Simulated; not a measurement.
What does this script print? It uses the Python package of the program (0.2.0).

Input file `ch8alnosi.yaml`:
```yaml
crystal:
  periodic: [false, false, false]
  atoms:
    - { symbol: O, position_ang: [-2.3929, -0.722, 1.822] }
    - { symbol: Al, position_ang: [-0.6145, -0.6294, 1.7096] }
    - { symbol: C, position_ang: [0.2767, -1.0908, -0.0231] }
    - { symbol: "N", position_ang: [-0.0899, -0.2366, -1.1131] }
    - { symbol: Si, position_ang: [0.7636, 1.2902, -1.2108] }
    - { symbol: H, position_ang: [-2.728, 0.2464, 1.5357] }
    - { symbol: H, position_ang: [0.2753, -0.1783, 2.9838] }
    - { symbol: H, position_ang: [0.0735, -2.1322, -0.2218] }
    - { symbol: H, position_ang: [1.4192, -1.0329, 0.1505] }
    - { symbol: H, position_ang: [0.0382, -0.7482, -1.9811] }
    - { symbol: H, position_ang: [0.5624, 2.06, 0.0712] }
    - { symbol: H, position_ang: [2.2107, 1.0171, -1.3642] }
    - { symbol: H, position_ang: [0.2261, 2.122, -2.3438] }
basis:
  gaussian: { orbitals: def2-SVP }
hamiltonian:
  xc: { name: wB97X-V }
```

The script, `deck_ch8alnosi.py`:
```python
"""Run CH8AlNOSi from an input written out key by key."""

import dft

session = dft.Session.from_deck("ch8alnosi.yaml")
report = session.plan(threads=1).execute().report

print("reference energy %16.6f eV" % report["reference_energy_ev"])
print("total energy     %16.6f eV" % report["free_energy_ev"])
print("occupied orbitals outside the frozen core (up, down):", report["n_occupied"], " frozen:", report["n_frozen"], " virtual:", report["n_virtual"])
symbols = ["O", "Al", "C", "N", "Si", "H", "H", "H", "H", "H", "H", "H", "H"]
state = report["mean_field"]["state"]
print(f"mean field: {state['energy']['hartree']:.7f} Ha, <S^2> = {abs(state['spin_squared']):.4f}, stability: {state.get('stability', {}).get('kind')}")
```

`python deck_ch8alnosi.py` gives:
```text
reference energy    -19167.582675 eV
total energy        -19167.582675 eV
occupied orbitals outside the frozen core (up, down): [28, 28]  frozen: 0  virtual: [90, 90]
mean field: -704.3956711 Ha, <S^2> = 0.0000, stability: minimum
```

What to keep in mind:
- Total energies depend on the basis set; only differences at equal settings carry meaning.
- The geometry is a force-field or estimated start, not a minimum of this method, and the basis set is short of its limit.
- Timing: 29 s on 1 thread of Arm Neoverse N1 (shared host), peak memory 0.37 GiB.
